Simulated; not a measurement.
# AgB: what a guessed cell relaxes into, part 4 of 4

The task: take a trial cell of AgB to zero force and stress.

DFT PBE, scalar-relativistic, plane waves, PAW.

**5. Second relaxation, mesh chosen anew**

File input.yaml:

```yaml
crystal:
  lattice:
    - [3.082071343, 0.0, 0.0]
    - [0.0, 3.082071343, 0.0]
    - [0.0, 0.0, 23.8]
  atoms:
    - { symbol: Ag, position: [0.0, 0.0, 0.2941176471] }
    - { symbol: B, position: [0.5, 0.5, 0.2941176471] }
  periodic: [true, true, false]
basis:
  ecutwfc: 420
kpoints:
  mp_grid: { grid: [12, 12, 1] }
hamiltonian:
  xc: pbe
scf:
  occupations: { method: gaussian, width: 0.01 }
output:
  forces: true
  stress: true
  eigenvalues: true
  write_density: true
  write_potential: true
  elf: true
  volumetric_format: npy
relax:
  adjacent_minimum: "off"
  f_tol: 0.01
  max_steps: 80
  cell: { stress_2d_tol: 0.02 }
```

Started as:

```bash
dft run input.yaml --threads 1 --pin off --max-ram 2048MiB --backend cpu --events-out ev --progress --plain --runs-dir out
```

Standard output:

```text
Warning: RAYON_NUM_THREADS=1 ignored (pool sized by the plan → 1); use --threads N
Engine: dft, aarch64-unknown-linux-gnu
Pseudopotentials: kind: paw
Pseudopotential: Ag, paw, valence charge 19, recommended cutoff 420 eV (normal), Ag.paw
Pseudopotential: B, paw, valence charge 3, recommended cutoff 420 eV (normal), B.paw
Functional definition: PBE
  parameter kappa = 0.804
  parameter beta = 0.06672455060314922
  exchange = pbe_x(kappa = kappa, mu = beta*pi^2/3)
  correlation = pbe_c(beta = beta)
Crystal: 2 atoms, lattice volume = 226.080 Å³
Basis set: ecut = 420 eV, 4439 PW (Γ), exchange–correlation on 48×48×320 points (8 copies of the dense FFT grid, shifted against one another)
Bands: 15, of which v1, the nominal top of the filled ones, is band 11 counted from 1 (10 counted from 0)
Symmetry: 16 space group operations
Space group: P4/mmm (ITA 123), of the structure as read, at distance tolerance 6.1e-5 Å
k-points: 28 of 144
Non-local potential: Ag, projectors of the file, l = 0: 3, l = 1: 2, l = 2: 2, l = 3: 1
Non-local potential: B, projectors of the file, l = 0: 2, l = 1: 2, l = 2: 1
PAW form: soft (Blöchl's): semilocal exchange-correlation on the pseudo side does not see the compensation charge
PAW one-centre angular grid: Ag, 590 points (default); XC on 64 Gauss nodes
PAW one-centre angular grid: B, 110 points (default); XC on 64 Gauss nodes
Initial density: superposition of atomic densities (neutral atoms: chi_scale 0, normalization atom), corrected by the library's trained network
Initial wavefunctions: pseudopotential atomic-orbital guess
Functional: x = pbe(κ = 0.804, μ = 0.2195149727645171), c = pbe(β = 0.06672455060314922)
SCF iter   1: F=—  HF=-7743.599786 eV  |F-HF|=—  |Δ(HF+E_count)|=         —  Δρ=1.47e-3  dr2=2.82e-3  ethr=1.77e-3  ⟨swp⟩=11.2  Hψ=3463  notcnv=0
preconditioner: auto → none  [insulator: Δε(μ)=0.344 eV  Ē_g=9.200 eV  σ=0.010 eV  W_gap=1.00  n_scr=14 (ndim 8)  ℏωp=9.2 eV  f_vac=0.813  D(μ)=0.00/eV (n_scr^D=0)  ε∞_Penn≈2.0]
SCF iter   2: F=—  HF=-7743.601312 eV  |F-HF|=—  |Δ(HF+E_count)|=   1.53e-3  Δρ=8.39e-4  dr2=6.44e-4  ethr=1.28e-5  ⟨swp⟩=4.9  Hψ=1452  notcnv=0  defer=2
SCF iter   3: F=—  HF=-7743.601946 eV  |F-HF|=—  |Δ(HF+E_count)|=   6.34e-4  Δρ=4.67e-4  dr2=4.79e-4  ethr=2.93e-6  ⟨swp⟩=4.8  Hψ=1111  notcnv=0  defer=2
SCF iter   4: F=—  HF=-7743.602028 eV  |F-HF|=—  |Δ(HF+E_count)|=   8.23e-5  Δρ=7.55e-5  dr2=7.46e-6  ethr=2.18e-6  ⟨swp⟩=4.4  Hψ=905  notcnv=0  defer=2
SCF iter   5: F=—  HF=-7743.602044 eV  |F-HF|=—  |Δ(HF+E_count)|=   1.59e-5  Δρ=1.49e-5  dr2=2.78e-7  ethr=3.39e-8  ⟨swp⟩=3.4  Hψ=1027  notcnv=0  defer=2
iter 6 did not close the SCF: its close was put off until two iterations running show no level that it waits for move by more than its bar (scf_convergence_deferred on its scf_iter line)
SCF iter   6: F=-7743.602045 eV  HF=-7743.602045 eV  |F-HF|=4.15e-8  |Δ(HF+E_count)|=   1.21e-6  Δρ=3.60e-6  dr2=1.13e-8  ethr=4.55e-10  ⟨swp⟩=19.9  Hψ=4299  notcnv=0
iter 7 did not close the SCF: its close was put off until two iterations running show no level that it waits for move by more than its bar (scf_convergence_deferred on its scf_iter line)
SCF iter   7: F=-7743.602045 eV  HF=-7743.602045 eV  |F-HF|=9.71e-10  |Δ(HF+E_count)|=   4.30e-8  Δρ=2.72e-7  dr2=2.54e-10  ethr=5.12e-11  ⟨swp⟩=10.0  Hψ=3088  notcnv=0
SCF iter   8: F=-7743.602045 eV  HF=-7743.602045 eV  |F-HF|=5.82e-11  |Δ(HF+E_count)|=   1.00e-9  Δρ=5.07e-8  dr2=3.66e-12  ethr=1.15e-12  ⟨swp⟩=7.8  Hψ=2717  notcnv=0
SCF 1 converged in 8 iterations: F = -7743.602045 eV  dr2 = 3.66e-12
relax step   1: F+E_penalty+E_count = -7743.60204542 eV  Δ(F+E_penalty+E_count) = +0.000e0 eV  max|allowed force component| = 1.085e-30 eV/Å  Δτ_max = 0.0000 Å  P = -0.104 N/m  Ω = 226.080 Å³  fix = [c, alpha, beta]  reactions: c +0.000 N/m  (8 SCF iters, dr2 threshold 1.00e-7 eV, accepted)
Crystal: 2 atoms, lattice volume = 225.867 Å³
Initial density: handed on by an earlier stage of this run
Initial wavefunctions: those handed on with the density
iter 1 solved again at ethr=7.79e-8 eV; its pass at ethr=3.10e-3 eV (dr2=1.71e-5 eV) is discarded
SCF iter   1: F=—  HF=-7743.602120 eV  |F-HF|=—  |Δ(HF+E_count)|=         —  Δρ=8.32e-5  dr2=2.13e-5  ethr=7.79e-8  ⟨swp⟩=3.0  Hψ=2808  notcnv=0
preconditioner: auto → none  [insulator: Δε(μ)=0.345 eV  Ē_g=9.146 eV  σ=0.010 eV  W_gap=1.00  n_scr=14 (ndim 8)  ℏωp=9.2 eV  f_vac=0.808  D(μ)=0.00/eV (n_scr^D=0)  ε∞_Penn≈2.0]
SCF iter   2: F=—  HF=-7743.602109 eV  |F-HF|=—  |Δ(HF+E_count)|=   1.19e-5  Δρ=6.99e-5  dr2=1.09e-5  ethr=7.79e-8  ⟨swp⟩=3.2  Hψ=804  notcnv=0
SCF iter   3: F=—  HF=-7743.602106 eV  |F-HF|=—  |Δ(HF+E_count)|=   2.73e-6  Δρ=1.24e-5  dr2=1.89e-7  ethr=4.93e-8  ⟨swp⟩=2.8  Hψ=687  notcnv=0
SCF iter   4: F=-7743.602106 eV  HF=-7743.602106 eV  |F-HF|=8.27e-10  |Δ(HF+E_count)|=   3.40e-8  Δρ=3.37e-6  dr2=1.12e-8  ethr=1.23e-10  ⟨swp⟩=15.4  Hψ=3999  notcnv=0
SCF 2 converged in 4 iterations: F = -7743.602106 eV  dr2 = 1.12e-8
relax step   2: F+E_penalty+E_count = -7743.60210577 eV  Δ(F+E_penalty+E_count) = -6.035e-5 eV  max|allowed force component| = 8.897e-25 eV/Å  Δτ_max = 0.0000 Å  P = -0.034 N/m  Ω = 225.867 Å³  energy of the carried Pulay correction = +2.180e-5 eV  fix = [c, alpha, beta]  reactions: c +0.000 N/m  (4 SCF iters, dr2 threshold 2.71e-8 eV, accepted)
Crystal: 2 atoms, lattice volume = 225.765 Å³
iter 1 solved again at ethr=1.78e-8 eV; its pass at ethr=3.10e-3 eV (dr2=3.92e-6 eV) is discarded
SCF iter   1: F=—  HF=-7743.602123 eV  |F-HF|=—  |Δ(HF+E_count)|=         —  Δρ=4.04e-5  dr2=4.86e-6  ethr=1.78e-8  ⟨swp⟩=3.0  Hψ=2810  notcnv=0
preconditioner: auto → none  [insulator: Δε(μ)=0.346 eV  Ē_g=9.150 eV  σ=0.010 eV  W_gap=1.00  n_scr=14 (ndim 8)  ℏωp=9.2 eV  f_vac=0.808  D(μ)=0.00/eV (n_scr^D=0)  ε∞_Penn≈2.0]
SCF iter   2: F=—  HF=-7743.602115 eV  |F-HF|=—  |Δ(HF+E_count)|=   7.97e-6  Δρ=3.39e-5  dr2=2.48e-6  ethr=1.78e-8  ⟨swp⟩=3.3  Hψ=835  notcnv=0
SCF iter   3: F=—  HF=-7743.602121 eV  |F-HF|=—  |Δ(HF+E_count)|=   5.49e-6  Δρ=7.07e-6  dr2=5.66e-8  ethr=1.13e-8  ⟨swp⟩=2.9  Hψ=707  notcnv=0
SCF iter   4: F=—  HF=-7743.602121 eV  |F-HF|=—  |Δ(HF+E_count)|=   5.62e-9  Δρ=1.86e-6  dr2=3.26e-9  ethr=2.57e-10  ⟨swp⟩=2.9  Hψ=752  notcnv=0
SCF iter   5: F=-7743.602121 eV  HF=-7743.602121 eV  |F-HF|=4.55e-12  |Δ(HF+E_count)|=  8.63e-10  Δρ=2.50e-7  dr2=4.97e-11  ethr=1.29e-11  ⟨swp⟩=12.0  Hψ=3353  notcnv=0
SCF 3 converged in 5 iterations: F = -7743.602121 eV  dr2 = 4.97e-11
relax step   3: F+E_penalty+E_count = -7743.60212066 eV  Δ(F+E_penalty+E_count) = -1.489e-5 eV  max|allowed force component| = 8.890e-25 eV/Å  Δτ_max = 0.0000 Å  P = +0.000 N/m  Ω = 225.765 Å³  energy of the carried Pulay correction = +3.221e-5 eV  fix = [c, alpha, beta]  reactions: c +0.000 N/m  (5 SCF iters, dr2 threshold 2.83e-9 eV, accepted)
Initial wavefunctions: pseudopotential atomic-orbital guess (no wavefunctions were taken with the density)
iter 1 solved again at ethr=3.07e-7 eV; its pass at ethr=3.10e-3 eV (dr2=6.76e-5 eV) is discarded
SCF iter   1: F=—  HF=-7743.602083 eV  |F-HF|=—  |Δ(HF+E_count)|=         —  Δρ=1.93e-6  dr2=2.23e-9  ethr=3.07e-7  ⟨swp⟩=5.5  Hψ=5218  notcnv=0
eigensolver tolerance schedule: the retry pair's looser diagonalisation over-reported the residual by 30267.73 of it (diagonalisation noise at an unbounded share of the residual, at the tolerance the schedule requests for it); recorded, not acted on — ethr = c·dr2/N_el stays at c = 1.0e-1
preconditioner: auto → none  [insulator: Δε(μ)=0.346 eV  Ē_g=9.151 eV  σ=0.010 eV  W_gap=1.00  n_scr=14 (ndim 8)  ℏωp=9.2 eV  f_vac=0.808  D(μ)=0.00/eV (n_scr^D=0)  ε∞_Penn≈2.0]
SCF iter   2: F=—  HF=-7743.602083 eV  |F-HF|=—  |Δ(HF+E_count)|=   1.65e-7  Δρ=1.24e-6  dr2=1.81e-9  ethr=1.02e-11  ⟨swp⟩=6.2  Hψ=1627  notcnv=0
SCF iter   3: F=—  HF=-7743.602083 eV  |F-HF|=—  |Δ(HF+E_count)|=  9.19e-11  Δρ=8.01e-7  dr2=2.95e-10  ethr=8.22e-12  ⟨swp⟩=2.4  Hψ=665  notcnv=0
SCF iter   4: F=—  HF=-7743.602083 eV  |F-HF|=—  |Δ(HF+E_count)|=  2.53e-10  Δρ=2.86e-7  dr2=3.03e-11  ethr=1.34e-12  ⟨swp⟩=3.3  Hψ=869  notcnv=0
SCF iter   5: F=-7743.602083 eV  HF=-7743.602083 eV  |F-HF|=1.46e-11  |Δ(HF+E_count)|=  6.91e-11  Δρ=5.02e-8  dr2=9.47e-13  ethr=1.00e-12  ⟨swp⟩=9.2  Hψ=2986  notcnv=0
SCF 4 converged in 5 iterations: F = -7743.602083 eV  dr2 = 9.47e-13
relax step   4: F+E_penalty+E_count = -7743.60208320 eV  Δ(F+E_penalty+E_count) = +3.746e-5 eV  max|allowed force component| = 8.909e-25 eV/Å  Δτ_max = 0.0000 Å  P = +0.000 N/m  Ω = 225.765 Å³  fix = [c, alpha, beta]  reactions: c +0.000 N/m  stress off target by 4.11e-5 N/m on what of the cell is left free  SCF on the basis re-selected at this cell (its energy is not comparable with the rows above)  (5 SCF iters)
basis re-selected at this cell: Δ(F+E_penalty+E_count) = +3.746e-5 eV, ΔP = -0.000 N/m vs the last step (what re-selecting the basis moved, of the pressure what is left beyond the Pulay correction that the steps carried, after the strain that the cell walked since its last selection, with what the two solves' SCF thresholds leave and, on support functions, any second-order correction that the steps lacked; it is no measure of the basis error at this ecutwfc). This SCF's stress stands 4.11e-5 N/m from its target on what of the cell is left free (relax.cell.stress_2d_tol is 2.00e-2 N/m) and its largest allowed force component is 8.91e-25 eV/Å (relax.f_tol is 1.00e-2 eV/Å): within both
WARN: The output density's exchange-correlation potential varies sharply where the density is thin. Do not read a vacuum level from v_tot or v_xc, or from such a field of the output density. On a cell that repeats whose density bears no net charge and no dipole along the vacuum's axis use v_es (v_loc + v_h of the components); under efield.dipole_correction with no amplitude use v_es + v_field, which holds any external_charges[].barrier, or the levels of the report's work_function block, which leave it out; under a non-zero efield.amplitude the vacuum is tilted and has no level; on a cell that repeats and bears such a dipole with no correction it is tilted too, and efield.dipole_correction with no amplitude gives each side of its ramp a level where efield: is served; in a cell that repeats whose density bears a net charge (total_charge, or a fill off its count) it is curved and has none; of a slab under crystal.periodic whose density bears no net charge use v_es, which has a level on each side, short of where the two are joined; of another it falls or rises all the way out and has none; of a slab beside external_charges read slab_vacuum_level instead, which it has where they leave it neutral. The grid or the basis barely resolves most such structure, and the values can differ between equally converged runs; as a rule a tighter scf.convergence.dr2_threshold does not remove it. Where the density itself ripples (under the LDA too) a higher basis.ecutwfc lessens it. The files hold the spikes' plane waves up to the density's cutoff. Files: v_tot_of_output_density and the like, and their columns of v_z.tsv (output.write_potential); v_xc_of_output_density and the like, and their columns of v_comp_z.tsv (output.write_potential_components). Measured: with its Gaussian average of σ = 0.25 Å subtracted twice, the exchange-correlation potential is over 0.1 eV at 2 of the grid points where the equally averaged density (valence and model cores) is under 1e-3 e/Å³, and 0.177 eV at the most among them, at an averaged density of 3.8e-8 e/Å³. The input density's (outcome.potential() and, of a run that writes arrays, v_tot and v_xc) is over 0.1 eV, so measured, at 2 points of its own thin density, 0.179 eV at the most. See output.write_potential in the manual, Limitations
SCF converged after 5 iterations
Free energy (F): -7743.602083 eV
Harris-Foulkes:  -7743.602083 eV  (|F-HF|=1.46e-11)
Internal energy: -7743.602083 eV  (E = F + TS)
E sigma→0 (E₀):  -7743.602083 eV
Fermi energy:    -4.680509 eV
--- Per-component energies (eV) ---
  E_band       = -701.759531
  E_kinetic    = 566.772234
  E_local      = -27596.306127  (includes V_loc(G=0)·N_el)
  E_nonlocal   = 89.921039
  E_hartree    = 13458.469663
  E_xc         = -214.691533
  E_vxc        = -269.968490  (∫ρ·V_xc dr)
  E_paw        = -3977.340033  (= ΣΔE_a)
  E_vpaw       = -409.117772  (= ΣTr[D̂ρ^β])
  E_aug_tail   = 0.000296  (compensation charges beyond the density's cutoff)
  E_ewald      = 9929.572377
  E_smearing   = -0.000000  (= −TS)
  E_closure    = -0.000000  (closes the sum)
  Σ components = -7743.602083   (vs F -7743.602083, Δ=0.00e0)
--- Forces (eV/Å), atoms counted from 1 ---
  atom   1  Ag    -0.00000000     0.00000000     0.00000000
  atom   2  B     -0.00000000    -0.00000000     0.00000000
  max |Σ_I F_I| component: 2.14e-24 eV/Å
--- 2D stress c σ (N/m, compression-positive) ---
        0.000041       0.000000       0.000000
        0.000000       0.000041       0.000000
        0.000000       0.000000       0.000000
  P = ½ c Tr σ = 0.0000 N/m
--- Band table (eV; the first three rows and the last of 28) ---
  k-point 0: bands = ["-97.8148", "-61.3480", "-61.3480", "-61.0312", "-14.5622", "-11.1946", "-9.9918", "-9.4883", "-9.4883", "-9.2571", "-6.5013", "-2.9914", "-2.9914", "-0.6950", "-0.3145"]
  k-point 1: bands = ["-97.8146", "-61.3509", "-61.3477", "-61.0310", "-14.4526", "-11.1675", "-10.1252", "-9.6052", "-9.4823", "-9.2512", "-6.2931", "-3.2992", "-2.7116", "-0.5868", "-0.2102"]
  k-point 2: bands = ["-97.8142", "-61.3586", "-61.3469", "-61.0304", "-14.1336", "-11.0952", "-10.4539", "-9.8758", "-9.4661", "-9.2389", "-5.7459", "-4.0703", "-1.9555", "-0.2727", "0.0948"]
  k-point 27: bands = ["-97.8103", "-61.3864", "-61.3864", "-61.0247", "-13.6114", "-10.1078", "-10.1078", "-9.3850", "-8.9785", "-7.0466", "-7.0466", "-3.5721", "-3.0315", "-0.7112", "3.4570"]
--- Relaxed structure (3 steps of the walk, 3 accepted, 1 SCFs on fresh bases) ---
  F+E_penalty+E_count = -7743.60208320 eV   max|allowed force component| = 8.909e-25 eV/Å   (the final SCF, on the basis selected at the relaxed cell)
  cell:  # Å, volume = 225.7653 Å³
    - [3.079924967271316, 1.2179769668485552e-35, 0.0]
    - [1.2179769668485552e-35, 3.079924967271316, 0.0]
    - [0.0, 0.0, 23.8]
  atoms:
    - { symbol: Ag, position: [-6.102150729748451e-38, 6.102336959003751e-38, 0.2941176471] }
    - { symbol: B, position: [0.49999999999999994, 0.49999999999999994, 0.2941176471] }
```

Wall time 29 s (1 thread of Arm Neoverse V1, shared host); peak memory 0.46 GiB.

Relaxation path:

```
step  energy from step 1 (eV/cell)  largest force component (eV/Å)  area (Å²)
   1                        0.0000                          0.0000      9.499
   2                       -0.0001                          0.0000      9.490
   3                       -0.0001                          0.0000      9.486
   4                        0.0000                          0.0000      9.486
```

Step 1 is the start. The plane-wave basis is chosen anew at step 4, where the geometry repeats and the energy can jump.

```
                                                 before            after
                                 a (Å)            3.082            3.080
                                 b (Å)            3.082            3.080
                                 γ (°)             90.0             90.0
                        area (Å²/atom)             4.75             4.74
thickness between outermost nuclei (Å)             0.00             0.00
                 shortest distance (Å)            2.179            2.178
                           layer group  p4/mmm (No. 61)  p4/mmm (No. 61)
```

Density in a lattice plane of the grid's cell (edges 3.08 and 3.08 Å, at 0.294 of the third edge), which holds Ag and B.

Values in e/Å³, 12 rows by 12 columns:
```
16.44 12.69  6.36  1.83  0.59  0.32  0.28  0.32  0.59  1.83  6.36 12.69
 8.44  6.36  3.08  1.02  0.52  0.39  0.37  0.39  0.52  1.02  3.08  6.36
 2.40  1.83  1.02  0.63  0.54  0.53  0.53  0.53  0.54  0.63  1.02  1.83
 0.65  0.59  0.52  0.54  0.63  0.68  0.67  0.68  0.63  0.54  0.52  0.59
 0.30  0.32  0.39  0.53  0.68  0.63  0.50  0.63  0.68  0.53  0.39  0.32
 0.24  0.28  0.37  0.53  0.67  0.50  0.25  0.50  0.67  0.53  0.37  0.28
 0.30  0.32  0.39  0.53  0.68  0.63  0.50  0.63  0.68  0.53  0.39  0.32
 0.65  0.59  0.52  0.54  0.63  0.68  0.67  0.68  0.63  0.54  0.52  0.59
 2.40  1.83  1.02  0.63  0.54  0.53  0.53  0.53  0.54  0.63  1.02  1.83
 8.44  6.36  3.08  1.02  0.52  0.39  0.37  0.39  0.52  1.02  3.08  6.36
16.44 12.69  6.36  1.83  0.59  0.32  0.28  0.32  0.59  1.83  6.36 12.69
21.07 16.44  8.44  2.40  0.65  0.30  0.24  0.30  0.65  2.40  8.44 16.44
```
Columns run along the first of these edges and rows up along the second, over one cell in 12 and 12 even steps from the bottom left corner. Atoms in the plane (fractional): Ag at (1.00, 0.00), B at (0.50, 0.50).

ELF in the same plane.

Ten even steps from '0' (0.02) to '9' (0.87):
```
998765432222322223456789
887654322233433222345678
776543323345554332334567
665433234567776543233456
444332346788888764323344
332223568888788886532223
222235788876567888753222
222356888643234688865322
223467887420002478876432
233467886310001368876433
223467887420002478876432
222356888643234688865322
222235788876567888753222
332223568888788886532223
444332346788888764323344
665433234567776543233456
776543323345554332334567
887654322233433222345678
998765432222322223456789
999876432122222123467899
```
Columns run along the first of these edges and rows up along the second, over one cell in 24 and 20 even steps from the bottom left corner. Atoms in the plane (fractional): Ag at (1.00, 0.00), B at (0.50, 0.50).

Both are smooth fields of the valence electrons: close to the nuclei they are not physical.

The highest ELF values outside the cores: 0.79 in the shell around B, 0.7 Å from B; 0.75 beside B, off the lines to its neighbours, 0.8 Å from B.

**6. Summary of results**

This closing draws on all 4 parts. Changes of volume or cell count from the first structure of part 1.

| quantity | value |
| --- | --- |
| symmetry at the end (tolerance 0.05 Å) | layer group p4/mmm (No. 61) |
| relaxed cell | a = 3.080 Å, b = 3.080 Å, γ = 90.0° |
| area | 4.74 Å²/atom |
| thickness between outermost nuclei | 0.00 Å |
| energy over the elements | +1.43 eV/atom |
| gap on the mesh | none (metal) |

What this shows: The layer group p4/mmm (No. 61) is kept, and the area per atom shrinks by 29.0 % from the first guess. The formation energy is positive, so the separate elements lie lower. No finished test with a distortion of lower symmetry is shown, so the end may be a saddle point.
